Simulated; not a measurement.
# C: the cost of one run

Computed with an electronic-structure code (DFT PBE, scalar-relativistic, plane waves, PAW, unless a step's input says otherwise).

### 1 The starting structure

It takes space group Pnma (No. 62, orthorhombic). The conventional cell has a = 3.773 Å, b = 2.459 Å, c = 3.999 Å, α = 90.00°, β = 90.00°, γ = 90.00°. Around C (site symmetry m) lie 4 C at 1.41 to 1.56 Å.

Coordinates:

```
CELL_PARAMETERS angstrom
3.77290 0.00000 0.00000
0.00000 2.45928 0.00000
0.00000 0.00000 3.99902
ATOMIC_POSITIONS crystal
C 0.10000 0.25000 0.66000
C 0.40000 0.75000 0.16000
C 0.60000 0.25000 0.84000
C 0.90000 0.75000 0.34000
C 0.72000 0.25000 0.50500
C 0.78000 0.75000 0.00500
C 0.22000 0.25000 0.99500
C 0.28000 0.75000 0.49500
```

A structure generator made this guess: 4-connected net of one element (Pnma, No. 62). Lengths come from tabulated atomic sizes and are only a guess.

### 2 A first look at the guess

File input.yaml:

```yaml
crystal:
  lattice:
    - [3.7728957, 0.0, 0.0]
    - [0.0, 2.45927718, 0.0]
    - [0.0, 0.0, 3.99902123]
  atoms:
    - { symbol: C, position: [0.10000002, 0.25, 0.66] }
    - { symbol: C, position: [0.39999998, 0.75, 0.16] }
    - { symbol: C, position: [0.60000002, 0.25, 0.84] }
    - { symbol: C, position: [0.89999998, 0.75, 0.34] }
    - { symbol: C, position: [0.72, 0.25, 0.505] }
    - { symbol: C, position: [0.78, 0.75, 0.005] }
    - { symbol: C, position: [0.22, 0.25, 0.995] }
    - { symbol: C, position: [0.28, 0.75, 0.495] }
basis:
  ecutwfc: 420
kpoints:
  mp_grid: { grid: [4, 8, 4] }
hamiltonian:
  xc: pbe
scf:
  occupations: { method: gaussian, width: 0.1 }
  lower_state_search: "off"
output:
  forces: true
  stress: true
  eigenvalues: true
```

Started as:

```console
> dft run input.yaml --threads 1 --pin off --max-ram 2560MiB --backend cpu --events-out ev --progress --plain --runs-dir out
```

Q: Estimate wall time and peak memory on 1 thread of Arm Neoverse V2, shared host.

About 2.2 s, with a peak of 0.29 GiB.
